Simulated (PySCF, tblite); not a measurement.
# AlH5O3Si: changes of charge

Aim: compute the changes of charge of AlH5O3Si (`[OH][Al]([OH])[O][SiH3]`).

Programs: tblite 0.8.0 and PySCF 2.14.0, with routines of our own; each step states its level. All values are computed. Atoms count from 0.

### 1 The starting structure

10 atoms, charge 0, multiplicity 1; geometry from: start built from the parent or by distance geometry.

### 2 Relaxing the molecule with GFN2-xTB

The job: settings as JSON, then the geometry in Å.

```
{"job": {"kind": "relax", "xc": "GFN2-xTB", "basis": "xTB"}, "charge": 0, "multiplicity": 1}
Al     0.580700    -0.581900     0.898100
O      0.001300    -1.961100     1.585700
O      1.986500     0.129700     1.409300
O     -0.266500     0.190200    -0.362800
Si    -0.920300     1.037600    -1.537500
H     -0.727900    -2.572100     1.533100
H      2.653500    -0.023800     2.029200
H     -2.027500     0.251100    -2.048100
H     -1.363300     2.306200    -0.984600
H      0.101300     1.233400    -2.567600
```

On the command line:

```console
$ OMP_NUM_THREADS=1 python redox_run.py task.json out
```

One launch serves the whole session: the jobs run in the order shown.

Standard output:

```text
step      E/eV     max force
  0    -483.87165    1.686
  1    -483.90824    0.955
  2    -483.91794    0.150
  3    -483.91903    0.092
  4    -483.91970    0.072
  5    -483.92002    0.055
  6    -483.92017    0.042
  7    -483.92033    0.032
  8    -483.92045    0.041
  9    -483.92053    0.035
 10    -483.92057    0.018
 11    -483.92060    0.018
 12    -483.92062    0.013
 13    -483.92063    0.009
```

Along the way:

```tsv
step	energy from step 0 (eV)	largest force (eV/Å)
0	0.0000	1.6862
1	-0.0366	0.9550
2	-0.0463	0.1496
3	-0.0474	0.0921
4	-0.0480	0.0723
5	-0.0484	0.0549
6	-0.0485	0.0418
7	-0.0487	0.0320
8	-0.0488	0.0413
9	-0.0489	0.0355
10	-0.0489	0.0177
11	-0.0489	0.0182
12	-0.0490	0.0130
13	-0.0490	0.0090
```

Close pairs (by a distance rule), those that changed most:

```tsv
bond	before (Å)	after (Å)	change (Å)
O3–Si4	1.589	1.622	+0.033
Al0–O3	1.704	1.674	-0.030
O2–H6	0.923	0.947	+0.024
Si4–H7	1.451	1.467	+0.016
Si4–H8	1.453	1.464	+0.011
Al0–O1	1.646	1.657	+0.011
O1–H5	0.953	0.947	-0.006
Al0–O2	1.656	1.652	-0.005
```

The end geometry stands in the next job.

### 3 Vibrational analysis with GFN2-xTB

The job: settings as JSON, then the geometry in Å.

```
{"job": {"kind": "ir", "xc": "GFN2-xTB", "basis": "xTB"}, "charge": 0, "multiplicity": 1}
Al     0.568377    -0.579076     0.898124
O      0.007540    -1.972134     1.598779
O      1.976458     0.122948     1.400425
O     -0.255130     0.181057    -0.345875
Si    -0.915007     1.044700    -1.549881
H     -0.726424    -2.566061     1.526898
H      2.663535    -0.020957     2.036289
H     -2.039241     0.245768    -2.049768
H     -1.369766     2.314843    -0.980988
H      0.107425     1.238209    -2.579048
```

Standard output:

```text
mode    cm-1     km/mol
  1     -11.9      0.02
  2      70.2      1.91
  3     112.2      1.65
  4     186.5     19.60
  5     229.1     19.49
  6     303.4     17.42
  7     339.4    123.08
  8     366.8    185.49
  9     378.7    176.56
 10     417.0    115.61
 11     494.1     47.40
 12     604.7     74.16
 13     609.7     63.57
 14     772.0    225.50
 15     774.3    250.71
 16     789.1    243.63
 17     826.1    232.82
 18     922.8    154.37
 19    1060.8    526.55
 20    2210.4    394.83
 21    2232.7    419.26
 22    2249.5    111.02
 23    3756.7     38.80
 24    3764.8     40.58
ZPE 140.459  H(298)-E 166.712  G(298)-E 52.633 kJ/mol  S 382.62 J/(mol K)
```

Hardware: 1 thread of Arm Neoverse V1, shared host.

Which atoms move in the most intense modes:

```tsv
cm⁻¹	km/mol	atoms
367	185.5	H6 64 %, O2 20 %
772	225.5	H9 48 %, H8 45 %
774	250.7	H7 61 %, H8 18 %, H9 15 %
789	243.6	Al0 25 %, O1 24 %, O2 20 %
826	232.8	H7 24 %, H8 21 %, H9 20 %, Si4 16 %
1061	526.5	O3 76 %, Si4 11 %
2210	394.8	H7 88 %
2233	419.3	H8 60 %, H9 35 %
```

### 4 Relaxing the molecule at BP86-D3(BJ)/def2-SVP

Settings changed since step 3:

```diff
@@ -1,2 +1,2 @@
-{"job": {"kind": "ir", "xc": "GFN2-xTB", "basis": "xTB"}, "charge": 0, "multiplicity": 1}
+{"job": {"xc": "BP86", "basis": "def2-SVP", "d3": "d3bj", "grid": 1, "kind": "geom"}, "charge": 0, "multiplicity": 1}
 Al     0.568377    -0.579076     0.898124
```

Standard output:

```text
step   0  E = -760.49738099  max force = 0.016700
step   1  E = -760.50674701  max force = 0.002187
step   2  E = -760.50743886  max force = 0.001062
step   3  E = -760.50750017  max force = 0.000322
step   4  E = -760.50752012  max force = 0.000261
step   5  E = -760.50756183  max force = 0.000871
step   6  E = -760.50758996  max force = 0.000684
step   7  E = -760.50761904  max force = 0.000317
step   8  E = -760.50762578  max force = 0.000293
optimisation converged
```

Run time: 37 s. Hardware: 1 thread of Arm Neoverse V1, shared host; peak memory 0.38 GiB.

The steps of the relaxation:

```tsv
step	energy from step 0 (eV)	largest force component (eV/Å)
0	0.0000	0.8587
1	-0.2549	0.1125
2	-0.2737	0.0546
3	-0.2754	0.0166
4	-0.2759	0.0134
5	-0.2770	0.0448
6	-0.2778	0.0352
7	-0.2786	0.0163
8	-0.2788	0.0151
```

Distances of close pairs at the start and the end, largest changes first:

```tsv
bond	before (Å)	after (Å)	change (Å)
Al0–O2	1.652	1.709	+0.057
Al0–O1	1.657	1.711	+0.054
Si4–H9	1.464	1.506	+0.043
Si4–H8	1.464	1.507	+0.043
O3–Si4	1.622	1.661	+0.039
Si4–H7	1.467	1.505	+0.038
Al0–O3	1.674	1.704	+0.030
O1–H5	0.947	0.971	+0.024
```

The next job starts from the end point, and lists it.

```tsv
at the end point	value
point group (found at 0.08 Å tolerance)	C1
rotational constants (GHz, main isotopes)	6.029, 1.529, 1.238
dipole moment (D)	1.35
```

### 5 Single point (AlH₅O₃Si): B3LYP-D3(BJ)/ma-def2-SVP

Geometry: BP86-D3(BJ)/def2-SVP.

The job: settings as JSON, then the geometry in Å.

```
{"job": {"kind": "sp", "xc": "B3LYP", "basis": "ma-def2-SVP", "d3": "d3bj", "grid": 2}, "charge": 0, "multiplicity": 1}
Al     0.474982    -0.532260     1.012592
O     -0.039469    -1.869346     1.948553
O      1.854948     0.357035     1.486797
O     -0.360515    -0.054614    -0.393833
Si    -0.760606     0.879479    -1.707495
H     -0.820279    -2.391367     1.702995
H      2.354132     0.108244     2.281523
H     -1.913396     0.245069    -2.438874
H     -1.174983     2.262613    -1.276953
H      0.398664     1.001942    -2.661591
```

Standard output:

```text
coarse grid: 9608 points
cycle   1  E = -760.0899404871  dE =  3.367e-01  |g| = 1.307e+00  |ddm| = 3.388e+00
cycle   2  E = -759.2305150708  dE =  8.594e-01  |g| = 2.431e+00  |ddm| = 3.431e+00
cycle   3  E = -760.4145785456  dE = -1.184e+00  |g| = 9.073e-02  |ddm| = 2.461e+00
cycle   4  E = -760.4153245809  dE = -7.460e-04  |g| = 7.820e-02  |ddm| = 1.497e-01
cycle   5  E = -760.4164871571  dE = -1.163e-03  |g| = 1.323e-02  |ddm| = 6.264e-02
cycle   6  E = -760.4165195104  dE = -3.235e-05  |g| = 1.437e-03  |ddm| = 1.127e-02
cycle   7  E = -760.4165199812  dE = -4.708e-07  |g| = 5.787e-04  |ddm| = 2.690e-03
final grid: 84304 points
cycle   8  E = -760.5380304202  dE = -1.828e-05  |g| = 2.237e-03  |ddm| = 1.947e-02
cycle   9  E = -760.5380288621  dE =  1.558e-06  |g| = 3.709e-03  |ddm| = 4.456e-03
cycle  10  E = -760.5380314056  dE = -2.544e-06  |g| = 2.406e-04  |ddm| = 2.727e-03
cycle  11  E = -760.5380314147  dE = -9.114e-09  |g| = 1.641e-04  |ddm| = 4.707e-04
cycle  12  E = -760.5380314197  dE = -5.022e-09  |g| = 4.082e-05  |ddm| = 1.577e-04
converged SCF energy = -760.5380314197
```

Run time: 3.3 s. Hardware: 1 thread of Arm Neoverse V1, shared host; peak memory 0.55 GiB.

### 6 Single point (AlH₅O₃Si+ (doublet)): B3LYP-D3(BJ)/ma-def2-SVP

Geometry: BP86-D3(BJ)/def2-SVP, that of another charge or spin state.

Settings changed since step 5:

```diff
@@ -1,2 +1,2 @@
-{"job": {"kind": "sp", "xc": "B3LYP", "basis": "ma-def2-SVP", "d3": "d3bj", "grid": 2}, "charge": 0, "multiplicity": 1}
+{"job": {"kind": "sp", "xc": "B3LYP", "basis": "ma-def2-SVP", "d3": "d3bj", "grid": 2}, "charge": 1, "multiplicity": 2}
 Al     0.474982    -0.532260     1.012592
```

Standard output:

```text
final grid: 84304 points
cycle   1  E = -760.1436134687  dE =  1.432e-08  |g| = 1.545e-04  |ddm| = 2.420e-04
cycle   2  E = -760.1436129055  dE =  5.632e-07  |g| = 9.707e-04  |ddm| = 1.444e-03
cycle   3  E = -760.1436134837  dE = -5.782e-07  |g| = 2.028e-05  |ddm| = 1.224e-03
cycle   4  E = -760.1436134839  dE = -2.274e-10  |g| = 6.540e-06  |ddm| = 2.148e-05
converged SCF energy = -760.1436134839
```

Run time: 70 s. Hardware: 1 thread of Arm Neoverse V1, shared host; peak memory 0.57 GiB.

### 7 Optimising the geometry with GFN2-xTB

This step treats AlH5O3Si+ (doublet), labelled `[OH][Al]([OH+])[O][SiH3]` (the label fixes atoms and charge, not where charge and spin sit).

The job: settings as JSON, then the geometry in Å.

```
{"job": {"kind": "relax", "xc": "GFN2-xTB", "basis": "xTB"}, "charge": 1, "multiplicity": 2}
Al     0.491200    -0.538400     1.007300
O     -0.050200    -1.860700     1.925500
O      1.872400     0.349400     1.490000
O     -0.363000    -0.040000    -0.414400
Si    -0.763800     0.875600    -1.696200
H     -0.831300    -2.393100     1.694200
H      2.354600     0.114100     2.270500
H     -1.901900     0.254100    -2.433800
H     -1.166000     2.255800    -1.278200
H      0.389300     0.999300    -2.656300
```

Standard output:

```text
step      E/eV     max force
  0    -469.65049    1.733
  1    -469.74727    1.043
  2    -469.79585    0.630
  3    -469.81276    0.483
  4    -469.84308    0.582
  5    -469.88291    0.651
  6    -469.92486    0.865
  7    -469.95705    0.745
  8    -469.98579    0.618
  9    -470.00086    0.604
 10    -470.01260    0.598
 11    -470.02001    0.285
 12    -470.03011    0.238
 13    -470.03790    0.394
 14    -470.05274    0.533
 15    -470.06490    0.448
 16    -470.07641    0.410
 17    -470.08764    0.355
 18    -470.09066    0.778
 19    -470.10044    0.218
 20    -470.10449    0.153
 21    -470.10979    0.246
 22    -470.11255    0.246
 23    -470.11644    0.157
 24    -470.11829    0.088
 25    -470.11928    0.095
 26    -470.12005    0.114
 27    -470.12104    0.096
 28    -470.12244    0.120
 29    -470.12420    0.137
 30    -470.12534    0.085
 31    -470.12573    0.046
 32    -470.12588    0.042
 33    -470.12606    0.047
 34    -470.12630    0.047
 35    -470.12648    0.033
 36    -470.12658    0.030
 37    -470.12663    0.026
 38    -470.12671    0.029
 39    -470.12680    0.030
 40    -470.12689    0.027
 41    -470.12696    0.026
 42    -470.12700    0.019
 43    -470.12704    0.023
 44    -470.12709    0.029
 45    -470.12715    0.035
 46    -470.12725    0.043
 47    -470.12740    0.050
 48    -470.12759    0.048
 49    -470.12774    0.030
 50    -470.12779    0.017
 51    -470.12781    0.016
 52    -470.12786    0.025
 53    -470.12796    0.045
 54    -470.12819    0.072
 55    -470.12860    0.097
 56    -470.12909    0.091
 57    -470.12945    0.047
 58    -470.12956    0.016
 59    -470.12958    0.015
 60    -470.12961    0.018
 61    -470.12969    0.032
 62    -470.12988    0.054
 63    -470.13022    0.073
 64    -470.13066    0.078
 65    -470.13100    0.053
 66    -470.13117    0.032
 67    -470.13129    0.035
 68    -470.13136    0.034
 69    -470.13167    0.038
 70    -470.13200    0.050
 71    -470.13233    0.041
 72    -470.13250    0.028
 73    -470.13261    0.020
 74    -470.13270    0.016
 75    -470.13275    0.016
 76    -470.13277    0.014
 77    -470.13279    0.012
 78    -470.13282    0.014
 79    -470.13287    0.018
 80    -470.13295    0.018
 81    -470.13304    0.015
 82    -470.13309    0.010
 83    -470.13311    0.007
```

The steps of the relaxation: (not every step is listed)

```tsv
step	energy from step 0 (eV)	largest force (eV/Å)
0	0.0000	1.7333
1	-0.0968	1.0433
2	-0.1454	0.6298
3	-0.1623	0.4831
4	-0.1926	0.5825
5	-0.2324	0.6507
6	-0.2744	0.8646
7	-0.3066	0.7455
8	-0.3353	0.6175
15	-0.4144	0.4476
22	-0.4621	0.2455
29	-0.4737	0.1371
36	-0.4761	0.0298
43	-0.4766	0.0226
50	-0.4773	0.0174
57	-0.4790	0.0466
64	-0.4802	0.0779
71	-0.4818	0.0409
78	-0.4823	0.0142
79	-0.4824	0.0176
80	-0.4825	0.0180
81	-0.4826	0.0152
82	-0.4826	0.0104
83	-0.4826	0.0073
```

Close pairs (by a distance rule), those that changed most:

```tsv
bond	before (Å)	after (Å)	change (Å)
Al0–O2	1.711	1.625	-0.086
Al0–O1	1.698	1.626	-0.073
Si4–H8	1.497	1.454	-0.043
O3–Si4	1.625	1.584	-0.041
O1–H5	0.973	0.948	-0.025
Si4–H7	1.492	1.514	+0.022
Al0–O3	1.732	1.740	+0.008
Si4–H9	1.506	1.512	+0.007
```

The end geometry stands in the next job.

### 8 Harmonic vibrations with GFN2-xTB

The job: settings as JSON, then the geometry in Å.

```
{"job": {"kind": "ir", "xc": "GFN2-xTB", "basis": "xTB"}, "charge": 1, "multiplicity": 2}
Al     0.470943    -0.566062     1.060242
O     -0.557352    -1.736156     1.525007
O      1.889587     0.082169     1.516142
O     -0.138166     0.219638    -0.367612
Si    -0.772649     0.993706    -1.595930
H     -0.967181    -2.446597     2.000978
H      2.695356     0.263239     1.982545
H     -1.391480    -0.098200    -2.442093
H     -1.564552     2.144852    -1.194060
H      0.366739     1.159514    -2.576560
```

Standard output:

```text
mode    cm-1     km/mol
  1      65.9      0.98
  2      81.8      6.33
  3     125.4      9.06
  4     166.7      6.71
  5     213.3    143.25
  6     266.2      1.62
  7     294.6    129.61
  8     330.8      0.26
  9     352.6     69.88
 10     355.2    237.43
 11     400.8      8.38
 12     437.1      7.10
 13     500.8      5.11
 14     508.0     62.48
 15     592.8    261.50
 16     708.9    110.77
 17     791.6      3.11
 18    1018.5     25.44
 19    1062.6     35.01
 20    1683.6     34.88
 21    1864.0    191.43
 22    2353.8    115.05
 23    3724.1    355.88
 24    3729.8    515.63
ZPE 129.369  H(298)-E 157.265  G(298)-E 40.006 kJ/mol  S 393.29 J/(mol K)
```

Which atoms move in the most intense modes:

```tsv
cm⁻¹	km/mol	atoms
213	143.2	H6 32 %, H5 30 %, O3 18 %
295	129.6	Al0 58 %, O3 15 %, O2 12 %, O1 12 %
355	237.4	H6 47 %, H5 45 %
593	261.5	H9 39 %, H7 35 %, Si4 11 %, H8 10 %
1864	191.4	H9 52 %, H7 46 %
2354	115.0	H8 97 %
3724	355.9	H6 71 %, H5 23 %
3730	515.6	H5 71 %, H6 23 %
```

### 9 Relaxing the molecule at BP86-D3(BJ)/def2-SVP

This step treats AlH5O3Si+ (doublet), labelled `[OH][Al]([OH+])[O][SiH3]` (the label fixes atoms and charge, not where charge and spin sit).

Settings changed since step 8:

```diff
@@ -1,2 +1,2 @@
-{"job": {"kind": "ir", "xc": "GFN2-xTB", "basis": "xTB"}, "charge": 1, "multiplicity": 2}
+{"job": {"xc": "BP86", "basis": "def2-SVP", "d3": "d3bj", "grid": 1, "kind": "geom"}, "charge": 1, "multiplicity": 2}
 Al     0.470943    -0.566062     1.060242
```

Standard output:

```text
step   0  E = -760.14446126  max force = 0.037987
step   1  E = -760.15396645  max force = 0.009847
step   2  E = -760.15485861  max force = 0.002198
step   3  E = -760.15491981  max force = 0.000442
step   4  E = -760.15493966  max force = 0.000405
step   5  E = -760.15497239  max force = 0.000553
step   6  E = -760.15498469  max force = 0.000600
step   7  E = -760.15499716  max force = 0.000585
step   8  E = -760.15500706  max force = 0.001272
step   9  E = -760.15502606  max force = 0.001044
step  10  E = -760.15506718  max force = 0.000619
step  11  E = -760.15509046  max force = 0.000737
step  12  E = -760.15510759  max force = 0.000997
step  13  E = -760.15511191  max force = 0.000302
optimisation converged
```

Run time: 91 s. Hardware: 1 thread of Arm Neoverse V1, shared host; peak memory 0.39 GiB.

Along the way:

```tsv
step	energy from step 0 (eV)	largest force component (eV/Å)
0	0.0000	1.9534
1	-0.2586	0.5064
2	-0.2829	0.1130
3	-0.2846	0.0227
4	-0.2851	0.0208
5	-0.2860	0.0284
6	-0.2864	0.0309
7	-0.2867	0.0301
8	-0.2870	0.0654
9	-0.2875	0.0537
10	-0.2886	0.0318
11	-0.2892	0.0379
12	-0.2897	0.0513
13	-0.2898	0.0155
```

Distances of close pairs at the start and the end, largest changes first:

```tsv
bond	before (Å)	after (Å)	change (Å)
O3–Si4	1.584	1.676	+0.091
Al0–O1	1.626	1.670	+0.044
Al0–O2	1.625	1.668	+0.043
Si4–H8	1.454	1.488	+0.034
Al0–O3	1.740	1.718	-0.022
O1–H5	0.948	0.967	+0.019
O2–H6	0.948	0.967	+0.018
Si4–H9	1.512	1.523	+0.011
```

The end geometry stands in the next job.

```tsv
at the end point	value
rotational constants (GHz, main isotopes)	5.787, 1.518, 1.222
⟨S²⟩	0.753
```

### 10 Single point (AlH5O3Si): B3LYP-D3(BJ)/ma-def2-SVP

Geometry: BP86-D3(BJ)/def2-SVP, that of another charge or spin state.

The job: settings as JSON, then the geometry in Å.

```
{"job": {"kind": "sp", "xc": "B3LYP", "basis": "ma-def2-SVP", "d3": "d3bj", "grid": 2}, "charge": 0, "multiplicity": 1}
Al     0.366406    -0.582748     1.035207
O     -0.725987    -1.637456     1.729464
O      1.882195    -0.212064     1.624249
O     -0.127091     0.205600    -0.409025
Si    -0.647768     1.046609    -1.761399
H     -1.212059    -2.356407     2.155757
H      2.690079    -0.071759     2.136277
H     -1.421340     0.054770    -2.611226
H     -1.404035     2.272367    -1.387857
H      0.613206     1.323215    -2.570284
```

Standard output:

```text
coarse grid: 9608 points
cycle   1  E = -760.0683560695  dE =  3.695e-01  |g| = 1.333e+00  |ddm| = 3.417e+00
cycle   2  E = -759.1517527412  dE =  9.166e-01  |g| = 2.500e+00  |ddm| = 2.630e+00
cycle   3  E = -760.4015778604  dE = -1.250e+00  |g| = 1.306e-01  |ddm| = 1.797e+00
cycle   4  E = -760.4017254791  dE = -1.476e-04  |g| = 1.373e-01  |ddm| = 1.977e-01
cycle   5  E = -760.4052787183  dE = -3.553e-03  |g| = 8.533e-03  |ddm| = 8.448e-02
cycle   6  E = -760.4052940266  dE = -1.531e-05  |g| = 1.182e-03  |ddm| = 1.094e-02
cycle   7  E = -760.4052943711  dE = -3.444e-07  |g| = 3.139e-04  |ddm| = 1.873e-03
final grid: 84304 points
cycle   8  E = -760.5270598243  dE = -1.676e-05  |g| = 2.464e-03  |ddm| = 2.229e-02
cycle   9  E = -760.5270578565  dE =  1.968e-06  |g| = 4.108e-03  |ddm| = 4.374e-03
cycle  10  E = -760.5270609668  dE = -3.110e-06  |g| = 2.537e-04  |ddm| = 2.660e-03
cycle  11  E = -760.5270609742  dE = -7.366e-09  |g| = 2.007e-04  |ddm| = 4.102e-04
cycle  12  E = -760.5270609817  dE = -7.571e-09  |g| = 2.590e-05  |ddm| = 1.327e-04
converged SCF energy = -760.5270609817
```

Wall time 3.4 s (1 thread of Arm Neoverse V1, shared host); peak memory 0.54 GiB.

### 11 Single point (AlH₅O₃Si+ (doublet), [OH][Al]([OH+])[O][SiH3]): B3LYP-D3(BJ)/ma-def2-SVP

Geometry: BP86-D3(BJ)/def2-SVP.

Settings changed since step 10:

```diff
@@ -1,2 +1,2 @@
-{"job": {"kind": "sp", "xc": "B3LYP", "basis": "ma-def2-SVP", "d3": "d3bj", "grid": 2}, "charge": 0, "multiplicity": 1}
+{"job": {"kind": "sp", "xc": "B3LYP", "basis": "ma-def2-SVP", "d3": "d3bj", "grid": 2}, "charge": 1, "multiplicity": 2}
 Al     0.366406    -0.582748     1.035207
```

Standard output:

```text
final grid: 84304 points
cycle   1  E = -760.0932031818  dE =  3.317e-02  |g| = 3.008e-01  |ddm| = 8.180e-01
cycle   2  E = -759.7719723354  dE =  3.212e-01  |g| = 8.718e-01  |ddm| = 1.026e+00
cycle   3  E = -760.1272811016  dE = -3.553e-01  |g| = 1.936e-01  |ddm| = 5.711e-01
cycle   4  E = -760.1592515982  dE = -3.197e-02  |g| = 6.196e-02  |ddm| = 3.055e-01
cycle   5  E = -760.1599982572  dE = -7.467e-04  |g| = 4.960e-02  |ddm| = 9.888e-02
cycle   6  E = -760.1611528634  dE = -1.155e-03  |g| = 2.561e-02  |ddm| = 4.458e-02
cycle   7  E = -760.1614391221  dE = -2.863e-04  |g| = 1.053e-02  |ddm| = 1.662e-02
cycle   8  E = -760.1615273138  dE = -8.819e-05  |g| = 4.286e-03  |ddm| = 1.717e-02
cycle   9  E = -760.1615374480  dE = -1.013e-05  |g| = 4.565e-04  |ddm| = 5.705e-03
cycle  10  E = -760.1615375545  dE = -1.065e-07  |g| = 4.226e-04  |ddm| = 9.403e-04
cycle  11  E = -760.1615376594  dE = -1.048e-07  |g| = 1.587e-04  |ddm| = 5.023e-04
cycle  12  E = -760.1615376812  dE = -2.186e-08  |g| = 1.188e-04  |ddm| = 5.321e-04
cycle  13  E = -760.1615376931  dE = -1.190e-08  |g| = 1.916e-05  |ddm| = 1.720e-04
cycle  14  E = -760.1615376953  dE = -2.221e-09  |g| = 2.005e-05  |ddm| = 1.410e-04
converged SCF energy = -760.1615376953
```

It took 79 s on 1 thread of Arm Neoverse V1, shared host; peak memory 0.57 GiB.

### 12 Single point (AlH5O3Si): B3LYP-D3(BJ)/ma-def2-SVP in acetonitrile

Geometry: BP86-D3(BJ)/def2-SVP.

The job: settings as JSON, then the geometry in Å.

```
{"job": {"kind": "sp", "xc": "B3LYP", "basis": "ma-def2-SVP", "d3": "d3bj", "grid": 2, "solvent": "acetonitrile"}, "charge": 0, "multiplicity": 1}
Al     0.474982    -0.532260     1.012592
O     -0.039469    -1.869346     1.948553
O      1.854948     0.357035     1.486797
O     -0.360515    -0.054614    -0.393833
Si    -0.760606     0.879479    -1.707495
H     -0.820279    -2.391367     1.702995
H      2.354132     0.108244     2.281523
H     -1.913396     0.245069    -2.438874
H     -1.174983     2.262613    -1.276953
H      0.398664     1.001942    -2.661591
```

Standard output:

```text
final grid: 84304 points
cycle   1  E = -760.5529034641  dE = -1.006e-03  |g| = 2.952e-02  |ddm| = 4.461e-01
cycle   2  E = -760.5526515054  dE =  2.520e-04  |g| = 4.790e-02  |ddm| = 6.321e-02
cycle   3  E = -760.5530768398  dE = -4.253e-04  |g| = 3.295e-03  |ddm| = 3.428e-02
cycle   4  E = -760.5530787187  dE = -1.879e-06  |g| = 1.170e-03  |ddm| = 5.579e-03
cycle   5  E = -760.5530789208  dE = -2.021e-07  |g| = 6.306e-04  |ddm| = 1.382e-03
cycle   6  E = -760.5530789978  dE = -7.697e-08  |g| = 8.571e-05  |ddm| = 6.982e-04
cycle   7  E = -760.5530789997  dE = -1.903e-09  |g| = 1.299e-05  |ddm| = 1.427e-04
converged SCF energy = -760.5530789997
```

Run time: 3.6 s. Hardware: 1 thread of Arm Neoverse V1, shared host; peak memory 0.59 GiB.

(Part 1 of 2 ends here.)
